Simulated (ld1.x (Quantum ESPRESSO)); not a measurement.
**Zinc: generating and testing a TM potential**

Task: generate the file, and judge it by its errors in other configurations, its logarithmic derivatives, its ghosts and its cutoff.

The numbers are computed with ld1.x (Quantum ESPRESSO) 7.5 (LDA (PW92), scalar-relativistic, spin-unpolarised reference atom).

## (1) Settings

Typed settings, in words:

```json
{
 "element": "zinc (Zn, Z = 30)",
 "type": "norm-conserving Troullier–Martins (Kleinman–Bylander form)",
 "frozen core": "[Ne]",
 "valence charge": "20",
 "reference configuration": "3s2 3p6 3d10 4s1 4p1",
 "partial waves": "3s (bound): rc 0.95 bohr; 3p (bound): rc 0.85 bohr; 3d (bound): rc 1.40 bohr",
 "occupied shells without a wave": "4p, 4s",
 "local potential": "the d channel",
 "core correction": "a·sin(br)/r model core inside 0.55 bohr"
}
```

An earlier all-electron run gives the scale for the radii.

All-electron outer shells of the reference configuration (LDA (PW92), scalar-relativistic, ld1.x):

```csv
shell,level (eV),outermost node (bohr),outermost maximum (bohr)
2s,-1158.28,0.07,0.19
2p,-1005.57,–,0.15
3s,-130.84,0.28,0.59
3p,-85.48,0.25,0.59
3d,-12.60,–,0.56
4s,-7.64,0.85,2.04
4p,-2.25,0.92,2.85
```

## (2) Generating the potential

Zn.in reads:

```
 &input
   title='Zn', zed=30., rel=1, dft='PW', iswitch=3,
   config='[Ar] 3d10 4s1 4p1',
   nld=3, rlderiv=1.55, eminld=-12.0, emaxld=5.0, deld=0.04
 /
 &inputp
   pseudotype=2, tm=.true., lloc=2,
   nlcc=.true., rcore=0.55,
   file_pseudopw='Zn.UPF', file_wfcaegen='ae.wfc', file_wfcncgen='nc.wfc', file_beta='beta', file_chi='chi'
 /
3
3S  1  0   2.00   0.00  0.95  0.95  0.0
3P  2  1   6.00   0.00  0.85  0.85  0.0
3D  3  2  10.00   0.00  1.40  1.40  0.0
 &test
   configts(1)='3s2 3p6 3d10 4s1 4p1'
 /
```

Run with:

```
$ ld1.x < Zn.in > Zn.out
```

Output in Zn.out (without the banner and most projector matrices):

```text
     Program LD1 v.7.5
     --------------------------- All-electron run ----------------------------

     Zn
     scalar relativistic calculation

     atomic number is 30.00
     dft =PW   lsd =0 sic =0 latt =0  beta=0.20 tr2=1.0E-14
     Exchange-correlation= PW
                           (   1   4   0   0   0   0   0)
     mesh =1201 r(mesh) =  99.36527 a.u. xmin = -7.00 dx = 0.01250
     1 Ry =  13.60569312 eV, c = 137.03599908

     n l     nl                  e(Ry)          e(Ha)          e(eV)
     1 0     1S 1( 2.00)      -698.9299      -349.4650     -9509.4262
     2 0     2S 1( 2.00)       -85.1321       -42.5660     -1158.2809
     2 1     2P 1( 6.00)       -73.9079       -36.9539     -1005.5678
     3 0     3S 1( 2.00)        -9.6169        -4.8084      -130.8444
     3 1     3P 1( 6.00)        -6.2830        -3.1415       -85.4851
     3 2     3D 1(10.00)        -0.9259        -0.4630       -12.5982
     4 0     4S 1( 1.00)        -0.5616        -0.2808        -7.6410
     4 1     4P 1( 1.00)        -0.1657        -0.0828        -2.2538

     final scf error:  6.9E-15 reached in  33 iterations

     Etot =   -3586.259154 Ry,   -1793.129577 Ha,  -48793.541509 eV

     Ekin =    3641.885920 Ry,    1820.942960 Ha,   49550.382218 eV
     Encl =   -8643.076599 Ry,   -4321.538300 Ha, -117595.047849 eV
     Eh   =    1552.320012 Ry,     776.160006 Ha,   21120.389708 eV
     Exc  =    -137.388486 Ry,     -68.694243 Ha,   -1869.265585 eV

     normalization and overlap integrals

     s(1S/1S) =  1.000000  <r> =   0.0504  <r2> =    0.0034  r(max) =   0.0329
     s(2S/2S) =  1.000000  <r> =   0.2266  <r2> =    0.0606  r(max) =   0.1894
     s(2P/2P) =  1.000000  <r> =   0.1985  <r2> =    0.0483  r(max) =   0.1513
     s(3S/3S) =  1.000000  <r> =   0.6825  <r2> =    0.5387  r(max) =   0.5908
     s(3P/3P) =  1.000000  <r> =   0.7142  <r2> =    0.6035  r(max) =   0.5908
     s(3D/3D) =  1.000000  <r> =   0.9039  <r2> =    1.1036  r(max) =   0.5620
     s(4S/4S) =  1.000000  <r> =   2.5445  <r2> =    7.5698  r(max) =   2.0366
     s(4P/4P) =  1.000000  <r> =   3.8221  <r2> =   17.6694  r(max) =   2.8542

     ------------------------ End of All-electron run ------------------------

     --------------------- Generating NC pseudopotential ---------------------

      Generating local pot.: lloc=2, matching radius rcloc =   1.4000

      Computing core charge for nlcc:

       r > 0.56 : true rho core
       r < 0.56 : rho core = a sin(br)/r    a=   3.04  b=   5.03

      Integrated core pseudo-charge :   2.36

      Wfc   3S  rcut= 0.950  Using Troullier-Martins method

      Wfc   3P  rcut= 0.860  Using Troullier-Martins method

     ------------------- End of pseudopotential generation -------------------

     [... the all-electron block is printed once more ...]


     Computing logarithmic derivative in   1.55671

       Warning: n=1, l=0 expected 0 nodes, found 1
       Setting wfc to zero for this iteration
       (This warning will only be printed once per wavefunction)

       Warning: n=2, l=1 expected 0 nodes, found 1
       Setting wfc to zero for this iteration
       (This warning will only be printed once per wavefunction)

     Computing logarithmic derivative in   1.55671
     Computing the partial wave expansion
     R is outside the sphere for l=    0 j= 0.00
     R is outside the sphere for l=    1 j= 0.00
       no projector for channel:   2

     ---------------------- Testing the pseudopotential ----------------------

     Zn
     scalar relativistic calculation

     atomic number is 30.00   valence charge is 20.00
     dft =PW   lsd =0 sic =0 latt =0  beta=0.20 tr2=1.0E-14
     mesh =1201 r(mesh) =  99.36527 xmin = -7.00 dx = 0.01250

     n l     nl             e AE (Ry)        e PS (Ry)    De AE-PS (Ry)
     1 0     3S   1( 2.00)       -9.61688       -9.61691        0.00003
     2 1     3P   1( 6.00)       -6.28304       -6.28316        0.00012
     3 2     3D   1(10.00)       -0.92595       -0.92595        0.00000
     2 0     4S   1( 1.00)       -0.56160       -0.55515       -0.00645  !
     3 1     4P   1( 1.00)       -0.16565       -0.14752       -0.01814  !

     eps = 4.4E-15  iter = 25

     Etot =   -3586.259154 Ry,   -1793.129577 Ha,  -48793.541509 eV
     Etotps =  -442.128627 Ry,    -221.064314 Ha,   -6015.466422 eV

     Ekin =     236.269041 Ry,     118.134520 Ha,    3214.604064 eV
     Encl =   -1082.859440 Ry,    -541.429720 Ha,  -14733.053232 eV
     Ehrt =     385.958127 Ry,     192.979064 Ha,    5251.227834 eV
     Ecxc =     -42.228552 Ry,     -21.114276 Ha,    -574.548717 eV
     (Ecc =      -1.130802 Ry,      -0.565401 Ha,     -15.385349 eV)
     Epseu=      60.732197 Ry,      30.366098 Ha,     826.303629 eV

     ---------------------- End of pseudopotential test ----------------------
```

Run time: 2.1 s. Hardware: 1 thread of Neoverse-V1, shared host. This counts the later configuration tests of the new file too.

All-electron and pseudo partial waves u(r) = r·R(r), from the program's wave files:

```
r (bohr)    3s AE   3s PS   3d AE   3d PS
   0.070  -0.0679  0.1782  0.0547  0.0065
   0.140  -0.7062  0.3568  0.2430  0.0495
   0.210  -0.5283  0.5357  0.4810  0.1531
   0.280   0.0245  0.7139  0.6967  0.3211
   0.350   0.5859  0.8873  0.8595  0.5344
   0.420   1.0018  1.0465  0.9647  0.7581
   0.490   1.2456  1.1766  1.0201  0.9531
   0.560   1.3437  1.2596  1.0369  1.0898
   0.630   1.3376  1.2817  1.0264  1.1558
   0.700   1.2652  1.2407  0.9978  1.1564
   0.770   1.1560  1.1496  0.9579  1.1087
   0.840   1.0306  1.0299  0.9116  1.0330
   0.910   0.9023  0.9023  0.8622  0.9474
   0.980   0.7792  0.7792  0.8120  0.8641
   1.050   0.6658  0.6658  0.7623  0.7895
   1.120   0.5642  0.5642  0.7140  0.7256
   1.190   0.4749  0.4749  0.6677  0.6714
   1.260   0.3976  0.3976  0.6237  0.6244
   1.330   0.3314  0.3314  0.5821  0.5822
   1.400   0.2751  0.2751  0.5430  0.5430
   1.470   0.2277  0.2277  0.5063  0.5063
   1.540   0.1880  0.1880  0.4720  0.4720
   1.610   0.1548  0.1548  0.4399  0.4399
   1.680   0.1272  0.1272  0.4100  0.4100
   1.750   0.1044  0.1044  0.3821  0.3821
   1.820   0.0855  0.0855  0.3561  0.3561
```

(Part 1 of 2 ends here.)
